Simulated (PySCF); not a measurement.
# H2SZn (SMILES [SH][ZnH]): levels of theory compared

Aim: a comparison of 5 runs (HF/def2-SVP, HF/def2-SVPD, B3LYP/6-31G*, PBE0/def2-SVP, PBE0/6-31G**) of H2SZn. 

The calculation is run with PySCF 2.14.0.

### 1 Starting point

The species is H2SZn (4 atoms), typed as a singlet with charge 0. SMILES: `[SH][ZnH]`. Geometry: relaxed at PBE0-D4/def2-TZVP.

Bond lengths: S1–Zn2 2.172 Å, S1–H3 1.345 Å, Zn2–H4 1.532 Å. Angles: S1–Zn2–H4 179.1°, Zn2–S1–H3 92.7°.

### 2 Energy and gradient at HF/def2-SVP (run 1)

calc.py

```python
from pyscf import gto, scf

system = gto.Mole()
system.atom = 'S -0.078900 -1.468800 0.308900; Zn -0.340600 0.563600 -0.412000; H 1.019100 -1.144800 1.014800; H -0.544000 1.989700 -0.932000'
system.basis = 'def2-svp'
system.max_memory = 1860
system.charge = 0
system.spin = 0
system.verbose = 3
system.build()

myscf = scf.RHF(system)
myscf.conv_tol = 1e-10
myscf.kernel()
if not myscf.converged:
    myscf = myscf.newton().run(myscf.mo_coeff, myscf.mo_occ)

etot = myscf.e_tot
print('Final energy', etot)
grad = myscf.nuc_grad_method().kernel()
dip = myscf.dip_moment()
pop, q = myscf.mulliken_pop()
```

Command:

```sh
$ OMP_NUM_THREADS=1 python calc.py
```

Log:

```text
converged SCF energy = -2176.1448448513
Final energy -2176.144844851304
--------------- RHF gradients ---------------
         x                y                z
0 S    -0.0054494716     0.0109033007    -0.0067802420
1 Zn     0.0020561050    -0.0040933505     0.0025518023
2 H     0.0024318458     0.0025932364     0.0010720577
3 H     0.0009615208    -0.0094031865     0.0031563821
----------------------------------------------
Dipole moment(X, Y, Z, Debye):  0.55323,  1.56428, -0.01151
 ** Mulliken pop  **
pop of  0 S 1s            1.99947
pop of  0 S 2s            1.99131
pop of  0 S 3s            1.14596
pop of  0 S 4s            0.71379
pop of  0 S 2px           1.97864
pop of  0 S 2py           1.98001
pop of  0 S 2pz           1.98047
pop of  0 S 3px           0.54226
pop of  0 S 3py           0.59375
pop of  0 S 3pz           0.60452
pop of  0 S 4px           0.83907
pop of  0 S 4py           0.98027
pop of  0 S 4pz           1.04316
pop of  0 S 3dxy          0.00742
pop of  0 S 3dyz          0.00695
pop of  0 S 3dz^2         0.00220
pop of  0 S 3dxz          0.01295
pop of  0 S 3dx2-y2       0.01477
pop of  1 Zn 1s           1.99996
pop of  1 Zn 2s           1.99984
pop of  1 Zn 3s           1.99726
pop of  1 Zn 4s           0.77331
pop of  1 Zn 5s           0.04298
pop of  1 Zn 2px          1.99966
pop of  1 Zn 2py          1.99961
pop of  1 Zn 2pz          1.99965
pop of  1 Zn 3px          1.99851
pop of  1 Zn 3py          2.00104
pop of  1 Zn 3pz          1.99885
pop of  1 Zn 4px          0.04396
pop of  1 Zn 4py          0.42875
pop of  1 Zn 4pz          0.10339
pop of  1 Zn 3dxy         1.61970
pop of  1 Zn 3dyz         1.61014
pop of  1 Zn 3dz^2        1.61940
pop of  1 Zn 3dxz         1.62399
pop of  1 Zn 3dx2-y2      1.59966
pop of  1 Zn 4dxy         0.37749
pop of  1 Zn 4dyz         0.38030
pop of  1 Zn 4dz^2        0.37721
pop of  1 Zn 4dxz         0.37571
pop of  1 Zn 4dx2-y2      0.38338
pop of  1 Zn 4f-3         0.00002
pop of  1 Zn 4f-2         0.00000
pop of  1 Zn 4f-1         0.00001
pop of  1 Zn 4f+0         0.00001
pop of  1 Zn 4f+1         0.00000
pop of  1 Zn 4f+2         0.00002
pop of  1 Zn 4f+3         0.00001
pop of  2 H 1s            0.70609
pop of  2 H 2s            0.20492
pop of  2 H 2px           0.01594
pop of  2 H 2py           0.00686
pop of  2 H 2pz           0.01097
pop of  3 H 1s            0.67926
pop of  3 H 2s            0.57754
pop of  3 H 2px           0.00102
pop of  3 H 2py           0.00510
pop of  3 H 2pz           0.00149
 ** Mulliken atomic charges  **
charge of    0S =     -0.43700
charge of    1Zn =      0.64619
charge of    2H =      0.05522
charge of    3H =     -0.26441
```

Wall time 2.9 s (1 thread of Intel Xeon at 2.70GHz, shared host); peak memory 0.13 GiB.

### 3 Energy and gradient at HF/def2-SVPD (run 2)

mol.xyz

```xyz
4

S     -0.078900    -1.468800     0.308900
Zn    -0.340600     0.563600    -0.412000
H      1.019100    -1.144800     1.014800
H     -0.544000     1.989700    -0.932000
```

job.py

```python
# [SH][ZnH]
import pyscf.grad
from pyscf import gto

mol = gto.Mole()
mol.atom = 'mol.xyz'
mol.max_memory = 1860
mol.basis = 'def2-svpd'
mol.verbose = 3
mol.build()

mf = mol.RHF()
mf.conv_tol = 1e-10
mf.kernel()
if not mf.converged:
    mf = mf.newton().run(mf.mo_coeff, mf.mo_occ)

e_final = mf.e_tot
print('E = %.10f Eh' % e_final)
grad = mf.Gradients().kernel()
mf.analyze()
```

Command:

```sh
$ OMP_NUM_THREADS=1 python job.py
```

Log:

```text
converged SCF energy = -2176.1596330288
E = -2176.1596330288 Eh
--------------- RHF gradients ---------------
         x                y                z
0 S    -0.0054123927     0.0128908930    -0.0072742360
1 Zn     0.0025262094    -0.0074497589     0.0037695919
2 H     0.0019858482     0.0028221188     0.0006908981
3 H     0.0009003351    -0.0082632529     0.0028137460
----------------------------------------------
**** MO energy ****
MO #1   energy= -353.340405349591  occ= 2
MO #2   energy= -91.9073149836998  occ= 2
MO #3   energy= -44.4103141377744  occ= 2
MO #4   energy= -38.9878072726235  occ= 2
MO #5   energy= -38.9874875780726  occ= 2
MO #6   energy= -38.9844084807867  occ= 2
MO #7   energy= -8.94090938487652  occ= 2
MO #8   energy= -6.62863393936908  occ= 2
MO #9   energy= -6.62775301876344  occ= 2
MO #10  energy= -6.6259830525047   occ= 2
MO #11  energy= -5.68988914804201  occ= 2
MO #12  energy= -3.896990172237    occ= 2
MO #13  energy= -3.89601736479019  occ= 2
MO #14  energy= -3.8951356095383   occ= 2
MO #15  energy= -0.944725519277365 occ= 2
MO #16  energy= -0.841110090533641 occ= 2
MO #17  energy= -0.840935907257535 occ= 2
MO #18  energy= -0.837013947717123 occ= 2
MO #19  energy= -0.836614344165201 occ= 2
MO #20  energy= -0.82657393176112  occ= 2
MO #21  energy= -0.529067156964873 occ= 2
MO #22  energy= -0.464255470398012 occ= 2
MO #23  energy= -0.405323284562133 occ= 2
MO #24  energy= -0.367842778381952 occ= 2
MO #25  energy= 0.0506488101918698 occ= 0
MO #26  energy= 0.0618336975764609 occ= 0
MO #27  energy= 0.067491050232716  occ= 0
MO #28  energy= 0.109248269755211  occ= 0
MO #29  energy= 0.122654684048994  occ= 0
MO #30  energy= 0.139340275724348  occ= 0
MO #31  energy= 0.148813824366591  occ= 0
MO #32  energy= 0.156025243303866  occ= 0
MO #33  energy= 0.219331793016593  occ= 0
MO #34  energy= 0.246154351027632  occ= 0
MO #35  energy= 0.254419656943628  occ= 0
MO #36  energy= 0.260718528573327  occ= 0
MO #37  energy= 0.26468330700451   occ= 0
MO #38  energy= 0.291861703182118  occ= 0
MO #39  energy= 0.302230033095117  occ= 0
MO #40  energy= 0.368099595257134  occ= 0
MO #41  energy= 0.39196709823764   occ= 0
MO #42  energy= 0.409197417198483  occ= 0
MO #43  energy= 0.432604387835565  occ= 0
MO #44  energy= 0.433376113788054  occ= 0
MO #45  energy= 0.470578181830622  occ= 0
MO #46  energy= 0.474666490556188  occ= 0
MO #47  energy= 0.491856402916426  occ= 0
MO #48  energy= 0.656024407467403  occ= 0
MO #49  energy= 0.797322718805585  occ= 0
MO #50  energy= 0.876564310225547  occ= 0
MO #51  energy= 0.913405433067274  occ= 0
MO #52  energy= 1.03617707695879   occ= 0
MO #53  energy= 1.05219803514056   occ= 0
MO #54  energy= 1.08587360447818   occ= 0
MO #55  energy= 1.1285513939       occ= 0
MO #56  energy= 1.1505849396901    occ= 0
MO #57  energy= 1.2466593268426    occ= 0
MO #58  energy= 1.39024449770053   occ= 0
MO #59  energy= 1.43804135481646   occ= 0
MO #60  energy= 1.61173268083692   occ= 0
MO #61  energy= 1.63265118327276   occ= 0
MO #62  energy= 1.65353427939863   occ= 0
MO #63  energy= 1.67609428577986   occ= 0
MO #64  energy= 1.86738555970665   occ= 0
MO #65  energy= 1.95716023543414   occ= 0
MO #66  energy= 2.00638535105717   occ= 0
MO #67  energy= 2.04907600236304   occ= 0
MO #68  energy= 2.10516611139588   occ= 0
MO #69  energy= 2.54470773954313   occ= 0
MO #70  energy= 2.63917244269175   occ= 0
MO #71  energy= 7.01982880702071   occ= 0
MO #72  energy= 7.01983638182902   occ= 0
MO #73  energy= 7.02532880718389   occ= 0
MO #74  energy= 7.02558108169327   occ= 0
MO #75  energy= 7.03292537109906   occ= 0
MO #76  energy= 7.03325131081529   occ= 0
MO #77  energy= 7.08378682642389   occ= 0
 ** Mulliken atomic charges  **
charge of    0S =     -0.73487
charge of    1Zn =      1.12489
charge of    2H =      0.06546
charge of    3H =     -0.45548
Dipole moment(X, Y, Z, Debye):  0.42728,  1.34467, -0.04468
```

Run time: 8.1 s. Hardware: 1 thread of Intel Xeon at 2.70GHz, shared host; peak memory 0.15 GiB.

Runs 3 to 4 aren't shown in full; the table further down has their settings and results.

### 4 Energy and forces at PBE0/6-31G(d,p) (spherical functions) (run 5)

calc.py

```python
import pyscf.grad
from pyscf import gto, dft

mol = gto.M(
    atom='''
S   -0.078900  -1.468800   0.308900
Zn  -0.340600   0.563600  -0.412000
H    1.019100  -1.144800   1.014800
H   -0.544000   1.989700  -0.932000
''',
    charge=0,
    basis='6-31g**',
    verbose=3,
    max_memory=1860,
)

mf = dft.RKS(mol, xc='pbe0')
mf.conv_tol = 1e-10
mf.grids.level = 5
mf.kernel()
if not mf.converged:
    mf = mf.newton().run(mf.mo_coeff, mf.mo_occ)

etot = mf.e_tot
print('Final energy', etot)
grad = mf.Gradients().kernel()
mf.analyze()
```

Command:

```sh
$ OMP_NUM_THREADS=1 python calc.py
```

Log:

```text
converged SCF energy = -2178.05823305653
Final energy -2178.0582330565285
--------------- RKS gradients ---------------
         x                y                z
0 S     0.0007146777    -0.0059328127     0.0020692063
1 Zn     0.0008304055     0.0021206304     0.0000404706
2 H    -0.0011346260     0.0014292425    -0.0011915276
3 H    -0.0004086885     0.0023871867    -0.0009187956
----------------------------------------------
**** MO energy ****
MO #1   energy= -347.608126829886  occ= 2
MO #2   energy= -89.0006636419745  occ= 2
MO #3   energy= -42.3687946444453  occ= 2
MO #4   energy= -37.3142277304606  occ= 2
MO #5   energy= -37.3137879788177  occ= 2
MO #6   energy= -37.3136231246663  occ= 2
MO #7   energy= -7.98670322050433  occ= 2
MO #8   energy= -5.92288294995219  occ= 2
MO #9   energy= -5.91926573976827  occ= 2
MO #10  energy= -5.91532555183441  occ= 2
MO #11  energy= -4.8840833453386   occ= 2
MO #12  energy= -3.26017702971393  occ= 2
MO #13  energy= -3.25867521570817  occ= 2
MO #14  energy= -3.25856103493328  occ= 2
MO #15  energy= -0.732260036705616 occ= 2
MO #16  energy= -0.511473406694495 occ= 2
MO #17  energy= -0.495001844646036 occ= 2
MO #18  energy= -0.492582908691281 occ= 2
MO #19  energy= -0.491642119430747 occ= 2
MO #20  energy= -0.491614684042125 occ= 2
MO #21  energy= -0.405560143992517 occ= 2
MO #22  energy= -0.351734885527509 occ= 2
MO #23  energy= -0.302489434781878 occ= 2
MO #24  energy= -0.26495484277801  occ= 2
MO #25  energy= -0.0240239834933238 occ= 0
MO #26  energy= -0.0110792689030532 occ= 0
MO #27  energy= -0.00323615641083208 occ= 0
MO #28  energy= 0.0522617433476587 occ= 0
MO #29  energy= 0.0987972290419346 occ= 0
MO #30  energy= 0.166243816390236  occ= 0
MO #31  energy= 0.193598847712735  occ= 0
MO #32  energy= 0.197315117806549  occ= 0
MO #33  energy= 0.284744917771257  occ= 0
MO #34  energy= 0.38890249917042   occ= 0
MO #35  energy= 0.423507433303567  occ= 0
MO #36  energy= 0.433128546698522  occ= 0
MO #37  energy= 0.536902335803795  occ= 0
MO #38  energy= 0.747108059115915  occ= 0
MO #39  energy= 0.764594472352964  occ= 0
MO #40  energy= 0.775130720041156  occ= 0
MO #41  energy= 0.809744472209849  occ= 0
MO #42  energy= 0.963027660723346  occ= 0
MO #43  energy= 1.0200005248665    occ= 0
MO #44  energy= 1.15506283672575   occ= 0
MO #45  energy= 1.82943240242986   occ= 0
MO #46  energy= 1.83115600221409   occ= 0
MO #47  energy= 1.9314126664628    occ= 0
MO #48  energy= 2.06857152299148   occ= 0
MO #49  energy= 2.0703690046778    occ= 0
MO #50  energy= 2.08250611220287   occ= 0
MO #51  energy= 2.08935769326178   occ= 0
MO #52  energy= 2.1824948898449    occ= 0
MO #53  energy= 2.19409291058348   occ= 0
MO #54  energy= 2.33862629285507   occ= 0
MO #55  energy= 2.33877927423179   occ= 0
MO #56  energy= 2.34047673407068   occ= 0
MO #57  energy= 2.34280158778412   occ= 0
MO #58  energy= 2.44093320928014   occ= 0
MO #59  energy= 2.58328982130085   occ= 0
MO #60  energy= 2.58695805854523   occ= 0
MO #61  energy= 2.77426593991637   occ= 0
MO #62  energy= 3.34286879675382   occ= 0
 ** Mulliken atomic charges  **
charge of    0S =     -0.70416
charge of    1Zn =      0.99019
charge of    2H =      0.09665
charge of    3H =     -0.38267
Dipole moment(X, Y, Z, Debye):  0.60345,  1.45593,  0.05310
```

Run time: 14 s. Hardware: 1 thread of Intel Xeon at 2.70GHz, shared host; peak memory 0.61 GiB.

### 5 Overview of the runs

| run | level | integration grid | energy (Eh) | dipole moment (D) | HOMO energy (eV) | LUMO energy (eV) | wall time |
| --- | --- | --- | --- | --- | --- | --- | --- |
| 1 | HF/def2-SVP | – | -2176.144845 | 1.66 | -9.77 | 2.39 | 2.9 s |
| 2 | HF/def2-SVPD | – | -2176.159633 | 1.41 | -10.01 | 1.38 | 8.1 s |
| 3 | B3LYP/6-31G* (spherical functions) | 5 | -2178.507736 | 1.46 | -6.94 | -0.92 | 15 s |
| 4 | PBE0/def2-SVP | 5 | -2178.030798 | 1.50 | -6.98 | 0.10 | 11 s |
| 5 | PBE0/6-31G** (spherical functions) | 5 | -2178.058233 | 1.58 | -7.21 | -0.65 | 14 s |

### 6 Summary of results

| quantity | value |
| --- | --- |
| run 5: total energy | -2178.05823 Eh |
| run 5: dipole moment | 1.58 D |
| run 5: HOMO energy | -7.21 eV |
| run 5: LUMO energy | -0.65 eV |
| run 5: HOMO–LUMO gap | 6.56 eV |
| run 5: largest force on an atom | 0.325 eV/Å |

**Reading.** The dipole moment runs from 1.41 D (HF/def2-SVPD) to 1.66 D (HF/def2-SVP). The HOMO–LUMO gap runs from 6.02 eV (B3LYP/6-31G*) to 12.16 eV (HF/def2-SVP). Totals of different functionals can't be ranked against each other. All runs together took 51 s, the longest 15 s.
